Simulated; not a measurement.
**SrAl2H2: one candidate structure**

Aim: relax SrAl2H2 from this start, Gd2MgGe2 type (P4/mbm, No. 127), and see where it ends.

Computed with an electronic-structure code (DFT PBE, scalar-relativistic, plane waves, PAW, unless a step's input says otherwise).

### Step 1. Starting point

It takes space group P4/mbm (No. 127, tetragonal). Conventional cell: a = 6.610 Å, b = 6.610 Å, c = 3.882 Å, α = 90.00°, β = 90.00°, γ = 90.00°. Sr (site symmetry 4/m) is surrounded by 4 H at 2.62 Å. Al (site symmetry m2m) has 6 H at 2.70 to 2.80 Å in its first shell of neighbours. H (site symmetry m2m) is surrounded by 1 H at 2.29 Å and 2 Sr at 2.62 Å and 6 Al at 2.70 to 2.80 Å.

As a file:

```xyz
10
Lattice="6.6095 0.0000 0.0000 0.0000 6.6095 0.0000 0.0000 0.0000 3.8823" Properties=species:S:1:pos:R:3 pbc="T T T"
Sr    0.0000    0.0000    1.9412
Sr    3.3048    3.3048    1.9412
Al    1.1729    2.1318    0.0000
Al    4.4777    1.1729    0.0000
Al    5.4366    4.4777    0.0000
Al    2.1318    5.4366    0.0000
H     0.8093    4.1141    1.9412
H     2.4954    0.8093    1.9412
H     5.8002    2.4954    1.9412
H     4.1141    5.8002    1.9412
```

### Step 2. Probe: one point at the start

Contents of input.yaml:

```yaml
crystal:
  lattice:
    - [6.6095125747, 0.0, 0.0]
    - [0.0, 6.6095125747, 0.0]
    - [0.0, 0.0, 3.8823067553]
  atoms:
    - { symbol: Sr, position: [0.0, 0.0, 0.5] }
    - { symbol: Sr, position: [0.5, 0.5, 0.5] }
    - { symbol: Al, position: [0.17746, 0.32254, 0.0] }
    - { symbol: Al, position: [0.67746, 0.17746, 0.0] }
    - { symbol: Al, position: [0.82254, 0.67746, 0.0] }
    - { symbol: Al, position: [0.32254, 0.82254, 0.0] }
    - { symbol: H, position: [0.12245, 0.62245, 0.5] }
    - { symbol: H, position: [0.37755, 0.12245, 0.5] }
    - { symbol: H, position: [0.87755, 0.37755, 0.5] }
    - { symbol: H, position: [0.62245, 0.87755, 0.5] }
basis:
  ecutwfc: 420
kpoints:
  mp_grid: { grid: [4, 4, 6] }
hamiltonian:
  xc: pbe
scf:
  occupations: { method: gaussian, width: 0.1 }
  lower_state_search: "off"
output:
  forces: true
  stress: true
  eigenvalues: true
```

Run with:

```
$ dft run input.yaml --threads 1 --pin off --max-ram 2560MiB --backend cpu --events-out ev --progress --plain --runs-dir out
```

The log of the run, shortened:

```text
[...]
SCF converged after 6 iterations
Free energy (F): -9297.351492 eV
[...]
E sigma→0 (E₀):  -9297.343593 eV
Entropy (-TS):   -0.015797 eV (-1.580 meV/atom)
Fermi energy:    5.900266 eV
[...]
--- Forces (eV/Å), atoms counted from 1 ---
  atom   1  Sr    -0.00000000    -0.00000000     0.00000000
  atom   2  Sr     0.00000000    -0.00000000     0.00000000
  atom   3  Al    -0.06262283     0.06262283    -0.00000000
  atom   4  Al    -0.06262283    -0.06262283    -0.00000000
  atom   5  Al     0.06262283    -0.06262283     0.00000000
  atom   6  Al     0.06262283     0.06262283     0.00000000
  atom   7  H      0.45117669     0.45117669    -0.00000000
  atom   8  H     -0.45117669     0.45117669    -0.00000000
[...]
--- Stress (GPa, compression-positive) ---
       -1.353909       0.000000      -0.000000
        0.000000      -1.353909      -0.000000
       -0.000000      -0.000000       5.770159
  P = ⅓ Tr σ = 1.0208 GPa (10.208 kbar)
--- Band table (eV; the first three rows and the last of 24) ---
  k-point 0: bands = ["-28.4619", "-28.4572", "-10.7494", "-10.7494", "-10.6576", "-10.6576", "-10.4720", "-10.4602", "-1.9894", "0.3807", "1.3928", "1.3928", "2.8268", "3.5069", "4.4708", "4.6577", "4.6577", "7.9762", "8.0759", "8.0759", "8.0977", "8.4078", "8.4078", "8.5765", "8.6295", [...]
[...]
```

Wall time 6 s (1 thread of Arm Neoverse V2, shared host); peak memory 0.4 GiB.

Read-out: pressure 1.0 GPa, largest force 0.64 eV/Å, gap on this mesh none (metal). With stress or forces this large, a rough relaxation on a coarse mesh goes ahead of the careful one.

### Step 3. A loose first relaxation

Changes to input.yaml since step 2:

```diff
@@ -19,3 +19,3 @@
 kpoints:
-  mp_grid: { grid: [4, 4, 6] }
+  mp_grid: { grid: [4, 4, 4] }
 hamiltonian:
@@ -29 +29,6 @@
   eigenvalues: true
+relax:
+  adjacent_minimum: "off"
+  f_tol: 0.04
+  max_steps: 70
+  cell: { stress_tol: 0.4 }
```

Run with:

```
$ dft run input.yaml --threads 1 --pin off --max-ram 2560MiB --backend cpu --events-out ev --progress --plain --runs-dir out
```

The log of the run:

```text
Warning: RAYON_NUM_THREADS=1 ignored (pool sized by the plan → 1); use --threads N
Engine: dft, aarch64-unknown-linux-gnu
Pseudopotentials: kind: paw
Pseudopotential: Sr, paw, valence charge 10, recommended cutoff 420 eV (normal), Sr.paw
Pseudopotential: Al, paw, valence charge 3, recommended cutoff 420 eV (normal), Al.paw
Pseudopotential: H, paw, valence charge 1, recommended cutoff 420 eV (normal), H.paw
Functional definition: PBE
  parameter kappa = 0.804
  parameter beta = 0.06672455060314922
  exchange = pbe_x(kappa = kappa, mu = beta*pi^2/3)
  correlation = pbe_c(beta = beta)
Crystal: 10 atoms, lattice volume = 169.601 Å³
Basis set: ecut = 420 eV, 3301 PW (Γ), exchange–correlation on 90×90×54 points (8 copies of the dense FFT grid, shifted against one another)
Bands: 28, of which v1, the nominal top of the filled ones, is band 18 counted from 1 (17 counted from 0)
Symmetry: 16 space group operations
Space group: P4/mbm (ITA 127), of the structure as read, at distance tolerance 5.5e-5 Å
k-points: 18 of 64
Non-local potential: Sr, projectors of the file, l = 0: 3, l = 1: 2, l = 2: 2
Non-local potential: Al, projectors of the file, l = 0: 2, l = 1: 2, l = 2: 1
Non-local potential: H, projectors of the file, l = 0: 2, l = 1: 1
PAW form: soft (Blöchl's): semilocal exchange-correlation on the pseudo side does not see the compensation charge
PAW one-centre angular grid: Sr, 110 points (default); XC on 64 Gauss nodes
PAW one-centre angular grid: Al, 110 points (default); XC on 64 Gauss nodes
PAW one-centre angular grid: H, 110 points (default); XC on 64 Gauss nodes
Initial density: superposition of atomic densities (neutral atoms: chi_scale 0, normalization atom), corrected by the library's trained network
Initial wavefunctions: pseudopotential atomic-orbital guess
Functional: x = pbe(κ = 0.804, μ = 0.2195149727645171), c = pbe(β = 0.06672455060314922)
SCF iter   1: F=—  HF=-9297.287286 eV  |F-HF|=—  |Δ(HF+E_count)|=         —  Δρ=2.07e-3  dr2=1.40e-2  ethr=1.77e-3  ⟨swp⟩=11.3  Hψ=3651  notcnv=0  defer=3
preconditioner: auto → Kerker (q_TF=auto, 2.107 Å⁻¹)  [metal: Δε(μ)=0.021 eV  Ē_g=5.606 eV  σ=0.100 eV  W_gap=0.12  n_scr=30 (ndim 8)  ℏωp=12.8 eV  f_vac=0.000  D(μ)=5.50/eV (n_scr^D=38)]
SCF iter   2: F=—  HF=-9297.285229 eV  |F-HF|=—  |Δ(HF+E_count)|=   2.06e-3  Δρ=1.39e-3  dr2=6.99e-3  ethr=3.88e-5  ⟨swp⟩=2.0  Hψ=789  notcnv=0  defer=5
SCF iter   3: F=—  HF=-9297.283670 eV  |F-HF|=—  |Δ(HF+E_count)|=   1.56e-3  Δρ=2.35e-4  dr2=1.07e-4  ethr=1.94e-5  ⟨swp⟩=2.0  Hψ=615  notcnv=0  defer=5
SCF iter   4: F=—  HF=-9297.283675 eV  |F-HF|=—  |Δ(HF+E_count)|=   4.20e-6  Δρ=9.24e-5  dr2=1.59e-5  ethr=2.97e-7  ⟨swp⟩=2.4  Hψ=647  notcnv=0  defer=5
SCF iter   5: F=—  HF=-9297.283757 eV  |F-HF|=—  |Δ(HF+E_count)|=   8.22e-5  Δρ=1.20e-5  dr2=4.12e-7  ethr=4.40e-8  ⟨swp⟩=2.6  Hψ=615  notcnv=0  defer=5
SCF iter   6: F=-9297.283757 eV  HF=-9297.283757 eV  |F-HF|=1.66e-9  |Δ(HF+E_count)|=   1.99e-8  Δρ=2.07e-6  dr2=1.04e-8  ethr=2.78e-10  ⟨swp⟩=11.0  Hψ=2829  notcnv=0
SCF 1 converged in 6 iterations: F = -9297.283757 eV  dr2 = 1.04e-8
relax step   1: F+E_penalty+E_count = -9297.28375683 eV  Δ(F+E_penalty+E_count) = +0.000e0 eV  max|allowed force component| = 4.909e-1 eV/Å  Δτ_max = 0.0000 Å  P = +0.932 GPa  Ω = 169.601 Å³  (6 SCF iters, dr2 threshold 1.00e-7 eV, accepted)
Crystal: 10 atoms, lattice volume = 171.979 Å³
Basis set: ecut = 420 eV, 3369 PW (Γ), exchange–correlation on 90×90×54 points (8 copies of the dense FFT grid, shifted against one another)
Initial density: handed on by an earlier stage of this run
Initial wavefunctions: those handed on with the density
iter 1 solved again at ethr=2.69e-4 eV; its pass at ethr=3.10e-3 eV (dr2=9.68e-2 eV) is discarded
SCF iter   1: F=—  HF=-9298.031977 eV  |F-HF|=—  |Δ(HF+E_count)|=         —  Δρ=6.41e-3  dr2=9.70e-2  ethr=2.69e-4  ⟨swp⟩=1.3  Hψ=3352  notcnv=0
preconditioner: auto → Kerker (q_TF=auto, 2.102 Å⁻¹)  [metal: Δε(μ)=0.080 eV  Ē_g=5.661 eV  σ=0.100 eV  W_gap=0.43  n_scr=30 (ndim 8)  ℏωp=12.7 eV  f_vac=0.000  D(μ)=4.20/eV (n_scr^D=30)]
SCF iter   2: F=—  HF=-9298.015216 eV  |F-HF|=—  |Δ(HF+E_count)|=   1.68e-2  Δρ=3.55e-3  dr2=3.21e-2  ethr=2.69e-4  ⟨swp⟩=1.0  Hψ=504  notcnv=0
SCF iter   3: F=—  HF=-9298.006836 eV  |F-HF|=—  |Δ(HF+E_count)|=   8.38e-3  Δρ=6.13e-4  dr2=1.16e-3  ethr=8.92e-5  ⟨swp⟩=1.9  Hψ=619  notcnv=0
SCF iter   4: F=—  HF=-9298.006654 eV  |F-HF|=—  |Δ(HF+E_count)|=   1.82e-4  Δρ=1.31e-4  dr2=4.78e-5  ethr=3.21e-6  ⟨swp⟩=2.3  Hψ=678  notcnv=0
SCF iter   5: F=—  HF=-9298.006670 eV  |F-HF|=—  |Δ(HF+E_count)|=   1.63e-5  Δρ=2.86e-5  dr2=1.32e-6  ethr=1.33e-7  ⟨swp⟩=2.1  Hψ=654  notcnv=0
SCF iter   6: F=-9298.006671 eV  HF=-9298.006671 eV  |F-HF|=5.98e-9  |Δ(HF+E_count)|=   4.62e-7  Δρ=4.69e-6  dr2=4.03e-8  ethr=2.78e-9  ⟨swp⟩=6.9  Hψ=2275  notcnv=0
SCF 2 converged in 6 iterations: F = -9298.006671 eV  dr2 = 4.03e-8
relax step   2: F+E_penalty+E_count = -9298.00667069 eV  Δ(F+E_penalty+E_count) = -7.229e-1 eV  max|allowed force component| = 4.276e-1 eV/Å  Δτ_max = 0.1646 Å  P = +0.476 GPa  Ω = 171.979 Å³  energy of the carried Pulay correction = -8.028e-4 eV  (6 SCF iters, dr2 threshold 1.00e-6 eV, accepted)
Crystal: 10 atoms, lattice volume = 172.170 Å³
Basis set: ecut = 420 eV, 3363 PW (Γ), exchange–correlation on 90×90×54 points (8 copies of the dense FFT grid, shifted against one another)
iter 1 solved again at ethr=2.62e-4 eV; its pass at ethr=3.10e-3 eV (dr2=9.43e-2 eV) is discarded
SCF iter   1: F=—  HF=-9298.680477 eV  |F-HF|=—  |Δ(HF+E_count)|=         —  Δρ=7.28e-3  dr2=9.47e-2  ethr=2.62e-4  ⟨swp⟩=1.1  Hψ=3406  notcnv=0
preconditioner: auto → Resta (q_TF=auto, 2.102 Å⁻¹)  ε∞=5.8  [insulator: Δε(μ)=0.225 eV  Ē_g=5.783 eV  σ=0.100 eV  W_gap=0.71  n_scr=30 (ndim 8)  ℏωp=12.7 eV  f_vac=0.000  D(μ)=2.34/eV (n_scr^D=10)  ε∞_Penn≈5.8]
SCF iter   2: F=—  HF=-9298.663945 eV  |F-HF|=—  |Δ(HF+E_count)|=   1.65e-2  Δρ=3.90e-3  dr2=2.95e-2  ethr=2.62e-4  ⟨swp⟩=1.0  Hψ=504  notcnv=0
SCF iter   3: F=—  HF=-9298.656293 eV  |F-HF|=—  |Δ(HF+E_count)|=   7.65e-3  Δρ=4.71e-4  dr2=6.55e-4  ethr=8.21e-5  ⟨swp⟩=1.2  Hψ=528  notcnv=0
SCF iter   4: F=—  HF=-9298.656010 eV  |F-HF|=—  |Δ(HF+E_count)|=   2.83e-4  Δρ=1.34e-4  dr2=5.06e-5  ethr=1.82e-6  ⟨swp⟩=2.2  Hψ=627  notcnv=0
SCF iter   5: F=—  HF=-9298.656022 eV  |F-HF|=—  |Δ(HF+E_count)|=   1.29e-5  Δρ=3.74e-5  dr2=2.74e-6  ethr=1.41e-7  ⟨swp⟩=2.0  Hψ=654  notcnv=0
SCF iter   6: F=-9298.656023 eV  HF=-9298.656023 eV  |F-HF|=3.10e-8  |Δ(HF+E_count)|=   1.36e-7  Δρ=5.71e-6  dr2=4.58e-8  ethr=2.78e-9  ⟨swp⟩=6.9  Hψ=2268  notcnv=0
SCF 3 converged in 6 iterations: F = -9298.656023 eV  dr2 = 4.58e-8
relax step   3: F+E_penalty+E_count = -9298.65602266 eV  Δ(F+E_penalty+E_count) = -6.494e-1 eV  max|allowed force component| = 3.632e-1 eV/Å  Δτ_max = 0.1919 Å  P = +1.035 GPa  Ω = 172.170 Å³  energy of the carried Pulay correction = -8.668e-4 eV  (6 SCF iters, dr2 threshold 1.00e-6 eV, accepted)
[... from here on, the SCF cycles and remarks between the steps are left out ...]
relax step   4: F+E_penalty+E_count = -9299.24872013 eV  Δ(F+E_penalty+E_count) = -5.927e-1 eV  max|allowed force component| = 3.709e-1 eV/Å  Δτ_max = 0.2000 Å  P = +0.410 GPa  Ω = 177.281 Å³  energy of the carried Pulay correction = -2.553e-3 eV  (6 SCF iters, dr2 threshold 1.00e-6 eV, accepted)
relax step   5: F+E_penalty+E_count = -9299.95778510 eV  Δ(F+E_penalty+E_count) = -7.091e-1 eV  max|allowed force component| = 3.574e-1 eV/Å  Δτ_max = 0.1951 Å  P = +0.545 GPa  Ω = 180.250 Å³  energy of the carried Pulay correction = -3.510e-3 eV  (6 SCF iters, dr2 threshold 1.00e-6 eV, accepted)
relax step   6: F+E_penalty+E_count = -9300.52281764 eV  Δ(F+E_penalty+E_count) = -5.650e-1 eV  max|allowed force component| = 2.528e-1 eV/Å  Δτ_max = 0.1952 Å  P = -0.130 GPa  Ω = 183.886 Å³  energy of the carried Pulay correction = -4.660e-3 eV  (5 SCF iters, dr2 threshold 1.00e-6 eV, accepted)
relax step   7: F+E_penalty+E_count = -9300.86142160 eV  Δ(F+E_penalty+E_count) = -3.386e-1 eV  max|allowed force component| = 1.007e-1 eV/Å  Δτ_max = 0.2000 Å  P = +0.266 GPa  Ω = 181.909 Å³  energy of the carried Pulay correction = -4.038e-3 eV  (6 SCF iters, dr2 threshold 1.00e-6 eV, accepted)
relax step   8: F+E_penalty+E_count = -9300.95392982 eV  Δ(F+E_penalty+E_count) = -9.251e-2 eV  max|allowed force component| = 4.887e-2 eV/Å  Δτ_max = 0.2000 Å  P = -0.030 GPa  Ω = 182.221 Å³  energy of the carried Pulay correction = -4.137e-3 eV  (6 SCF iters, dr2 threshold 1.00e-6 eV, accepted)
relax step   9: F+E_penalty+E_count = -9301.05632868 eV  Δ(F+E_penalty+E_count) = -1.024e-1 eV  max|allowed force component| = 7.896e-2 eV/Å  Δτ_max = 0.1952 Å  P = -0.351 GPa  Ω = 181.190 Å³  energy of the carried Pulay correction = -3.810e-3 eV  (7 SCF iters, dr2 threshold 1.49e-7 eV, accepted)
relax step  10: F+E_penalty+E_count = -9301.21404836 eV  Δ(F+E_penalty+E_count) = -1.577e-1 eV  max|allowed force component| = 9.432e-2 eV/Å  Δτ_max = 0.1952 Å  P = -0.513 GPa  Ω = 178.714 Å³  energy of the carried Pulay correction = -3.017e-3 eV  (5 SCF iters, dr2 threshold 4.23e-7 eV, accepted)
relax step  11: F+E_penalty+E_count = -9301.39055054 eV  Δ(F+E_penalty+E_count) = -1.765e-1 eV  max|allowed force component| = 8.092e-2 eV/Å  Δτ_max = 0.1954 Å  P = -0.403 GPa  Ω = 175.597 Å³  energy of the carried Pulay correction = -2.003e-3 eV  (6 SCF iters, dr2 threshold 1.00e-6 eV, accepted)
relax step  12: F+E_penalty+E_count = -9301.29815429 eV  Δ(F+E_penalty+E_count) = +9.240e-2 eV  max|allowed force component| = 4.030e-1 eV/Å  Δτ_max = 0.1919 Å  P = +1.238 GPa  Ω = 171.555 Å³  energy of the carried Pulay correction = -6.606e-4 eV  (6 SCF iters, dr2 threshold 4.16e-7 eV, rejected (line search))
relax step  13: F+E_penalty+E_count = -9301.41838508 eV  Δ(F+E_penalty+E_count) = -2.783e-2 eV  max|allowed force component| = 1.189e-2 eV/Å  Δτ_max = 0.0788 Å  P = +0.234 GPa  Ω = 173.243 Å³  energy of the carried Pulay correction = -1.225e-3 eV  (8 SCF iters, accepted)
Basis set: ecut = 420 eV, 3369 PW (Γ), exchange–correlation on 90×90×60 points (8 copies of the dense FFT grid, shifted against one another)
Initial wavefunctions: pseudopotential atomic-orbital guess (no wavefunctions were taken with the density)
iter 1 solved again at ethr=5.15e-7 eV; its pass at ethr=3.10e-3 eV (dr2=1.85e-4 eV) is discarded
SCF iter   1: F=—  HF=-9301.420334 eV  |F-HF|=—  |Δ(HF+E_count)|=         —  Δρ=1.52e-4  dr2=1.97e-6  ethr=5.15e-7  ⟨swp⟩=3.1  Hψ=4890  notcnv=0
preconditioner: auto → Kerker (q_TF=auto, 2.100 Å⁻¹)  [metal: Δε(μ)=0.049 eV  Ē_g=6.341 eV  σ=0.100 eV  W_gap=0.27  n_scr=30 (ndim 8)  ℏωp=12.6 eV  f_vac=0.000  D(μ)=2.32/eV (n_scr^D=10)]
SCF iter   2: F=—  HF=-9301.420544 eV  |F-HF|=—  |Δ(HF+E_count)|=   2.11e-4  Δρ=7.83e-5  dr2=5.24e-7  ethr=5.47e-9  ⟨swp⟩=2.1  Hψ=779  notcnv=0
SCF iter   3: F=-9301.420597 eV  HF=-9301.420597 eV  |F-HF|=7.29e-9  |Δ(HF+E_count)|=   5.32e-5  Δρ=1.97e-6  dr2=1.16e-9  ethr=1.78e-11  ⟨swp⟩=6.9  Hψ=2859  notcnv=0
SCF 14 converged in 3 iterations: F = -9301.420597 eV  dr2 = 1.16e-9
relax step  14: F+E_penalty+E_count = -9301.42059735 eV  Δ(F+E_penalty+E_count) = -2.212e-3 eV  max|allowed force component| = 1.196e-2 eV/Å  Δτ_max = 0.0000 Å  P = +0.253 GPa  Ω = 173.243 Å³  stress off target by 3.98e-1 GPa  SCF on the basis re-selected at this cell (its energy is not comparable with the rows above)  (3 SCF iters)
basis re-selected at this cell: Δ(F+E_penalty+E_count) = -2.212e-3 eV, ΔP = +0.019 GPa vs the last step (what re-selecting the basis moved, of the pressure what is left beyond the Pulay correction that the steps carried, after the strain that the cell walked since its last selection, with what the two solves' SCF thresholds leave and, on support functions, any second-order correction that the steps lacked; it is no measure of the basis error at this ecutwfc). The dense FFT grid was sized anew with the basis: this SCF ran on 45×45×30 points, the steps before it on 45×45×27, so part of this shift can come from that change (see relax.cell in the input reference). This SCF's stress stands 3.98e-1 GPa from its target on what of the cell is left free (relax.cell.stress_tol is 4.00e-1 GPa) and its largest allowed force component is 1.20e-2 eV/Å (relax.f_tol is 4.00e-2 eV/Å): within both
SCF converged after 3 iterations
Free energy (F): -9301.420597 eV
Harris-Foulkes:  -9301.420597 eV  (|F-HF|=7.29e-9)
Internal energy: -9301.409000 eV  (E = F + TS)
E sigma→0 (E₀):  -9301.414799 eV
Entropy (-TS):   -0.011598 eV (-1.160 meV/atom)
Fermi energy:    6.150446 eV
--- Per-component energies (eV) ---
  E_band       = -203.635622
  E_kinetic    = 628.704082
  E_local      = -1543.296954  (includes V_loc(G=0)·N_el)
  E_nonlocal   = 452.176536
  E_hartree    = 418.824040
  E_xc         = -537.558676
  E_vxc        = -481.200978  (∫ρ·V_xc dr)
  E_paw        = -7259.941227  (= ΣΔE_a)
  E_vpaw       = -97.662256  (= ΣTr[D̂ρ^β])
  E_aug_tail   = -0.004509  (compensation charges beyond the density's cutoff)
  E_ewald      = -1460.312291
  E_smearing   = -0.011598  (= −TS)
  E_closure    = -0.000000  (closes the sum)
  Σ components = -9301.420597   (vs F -9301.420597, Δ=0.00e0)
--- Forces (eV/Å), atoms counted from 1 ---
  atom   1  Sr    -0.00000000     0.00000000     0.00000000
  atom   2  Sr     0.00000000     0.00000000     0.00000000
  atom   3  Al    -0.01196471     0.01196471    -0.00000000
  atom   4  Al    -0.01196471    -0.01196471    -0.00000000
  atom   5  Al     0.01196471    -0.01196471     0.00000000
  atom   6  Al     0.01196471     0.01196471     0.00000000
  atom   7  H     -0.00610440    -0.00610440    -0.00000000
  atom   8  H      0.00610440    -0.00610440     0.00000000
  atom   9  H      0.00610440     0.00610440     0.00000000
  atom  10  H     -0.00610440     0.00610440    -0.00000000
  max |Σ_I F_I| component: 5.03e-17 eV/Å
--- Stress (GPa, compression-positive) ---
        0.180549       0.000000       0.000000
        0.000000       0.180549      -0.000000
        0.000000      -0.000000       0.398341
  P = ⅓ Tr σ = 0.2531 GPa (2.531 kbar)
--- Band table (eV; the first three rows and the last of 18) ---
  k-point 0: bands = ["-28.9379", "-28.9316", "-11.2180", "-11.2180", "-11.0954", "-11.0954", "-10.9392", "-10.9238", "-2.3854", "-0.6264", "0.4452", "0.4452", "3.2613", "3.7380", "3.9294", "5.3049", "5.3049", "6.2995", "6.9278", "7.3199", "7.3199", "7.6616", "7.6616", "7.9081", "8.6220", "8.6771", "9.8341", "9.8341"]
  k-point 1: bands = ["-28.9332", "-28.9271", "-11.1990", "-11.1990", "-11.0829", "-11.0829", "-11.0510", "-11.0242", "-1.7989", "-0.1758", "0.8174", "0.8174", "2.1710", "3.1632", "3.9045", "3.9045", "4.5347", "5.6522", "5.7933", "5.7933", "6.6263", "8.6451", "9.0272", "9.0475", "9.5435", "9.5435", "10.1500", "11.0323"]
  k-point 2: bands = ["-28.9284", "-28.9225", "-11.1799", "-11.1799", "-11.1586", "-11.1217", "-11.0704", "-11.0704", "-0.3300", "-0.0184", "0.6367", "1.7996", "1.7996", "2.1566", "2.1566", "2.2216", "5.4017", "5.4017", "5.6684", "5.9570", "6.5632", "7.4726", "9.2956", "9.7278", "10.1748", "10.1748", "11.3477", "11.3784"]
  k-point 17: bands = ["-28.9255", "-28.9255", "-11.1923", "-11.1923", "-11.1389", "-11.1389", "-11.0623", "-11.0623", "0.5368", "0.5368", "0.7817", "0.7817", "0.9924", "0.9924", "2.3747", "2.3747", "6.3919", "6.3919", "6.7771", "6.7771", "7.7007", "7.7007", "7.9391", "7.9391", "9.7314", "9.7314", "10.1159", "10.1159"]
--- Relaxed structure (13 steps of the walk, 12 accepted, 1 SCFs on fresh bases) ---
  F+E_penalty+E_count = -9301.42059735 eV   max|allowed force component| = 1.196e-2 eV/Å   (the final SCF, on the basis selected at the relaxed cell)
  cell:  # Å, volume = 173.2435 Å³
    - [6.482224325611998, 3.4495168699138304e-34, 6.324099521563673e-33]
    - [2.4146618089396816e-33, 6.482224325611998, 2.9967677807376406e-33]
    - [3.664009269818516e-33, 1.7602465639837602e-33, 4.12295654696196]
  atoms:
    - { symbol: Sr, position: [-4.409304629809734e-18, -8.398675485351867e-19, 0.5] }
    - { symbol: Sr, position: [0.5, 0.5, 0.5] }
    - { symbol: Al, position: [0.34615504499660577, 0.15384495500339435, -1.2638547933994153e-33] }
    - { symbol: Al, position: [0.8461550449966055, 0.3461550449966057, -3.5739597810228753e-34] }
    - { symbol: Al, position: [0.6538449550033945, 0.8461550449966055, -2.027098870420793e-34] }
    - { symbol: Al, position: [0.15384495500339435, 0.6538449550033945, 1.4920440207371502e-33] }
    - { symbol: H, position: [0.1636718564873152, 0.6636718564873151, 0.5] }
    - { symbol: H, position: [0.33632814351268475, 0.16367185648731516, 0.5] }
    - { symbol: H, position: [0.8363281435126851, 0.3363281435126848, 0.5] }
    - { symbol: H, position: [0.663671856487315, 0.8363281435126851, 0.5] }
```

Wall time 72 s (1 thread of Arm Neoverse V2, shared host); peak memory 0.4 GiB.

Step by step:

| step | energy from step 1 (eV/cell) | largest force component (eV/Å) | pressure (GPa) | volume (Å³) |
| --- | --- | --- | --- | --- |
| 1 | 0.0000 | 0.4909 | 0.93 | 169.60 |
| 2 | -0.7229 | 0.4276 | 0.48 | 171.98 |
| 3 | -1.3723 | 0.3632 | 1.03 | 172.17 |
| 4 | -1.9650 | 0.3709 | 0.41 | 177.28 |
| 5 | -2.6740 | 0.3574 | 0.54 | 180.25 |
| 6 | -3.2391 | 0.2528 | -0.13 | 183.89 |
| 7 | -3.5777 | 0.1007 | 0.27 | 181.91 |
| 8 | -3.6702 | 0.0489 | -0.03 | 182.22 |
| 9 | -3.7726 | 0.0790 | -0.35 | 181.19 |
| 10 | -3.9303 | 0.0943 | -0.51 | 178.71 |
| 11 | -4.1068 | 0.0809 | -0.40 | 175.60 |
| 12 | -4.0144 | 0.4030 | 1.24 | 171.56 |
| 13 | -4.1346 | 0.0119 | 0.23 | 173.24 |
| 14 | -4.1368 | 0.0120 | 0.25 | 173.24 |

Step 1 is the start. Step 14 repeats the geometry before it on a plane-wave basis chosen anew for that cell, so its energy need not be comparable with the rows above. Step 12 was tried and not accepted.

|  | before | after | change |
| --- | --- | --- | --- |
| a (Å) | 6.610 | 6.482 | -1.9 % |
| b (Å) | 6.610 | 6.482 | -1.9 % |
| c (Å) | 3.882 | 4.123 | +6.2 % |
| volume (Å³/atom) | 16.96 | 17.32 | +2.1 % |
| shortest distance (Å) | 2.289 | 2.063 | -9.9 % |
| space group (0.01 Å) | P4/mbm | P4/mbm | same |

Forces and stress were held to the start's 16 operations: a distortion of lower symmetry was not tested.

(Continued in part 2 of 2.)
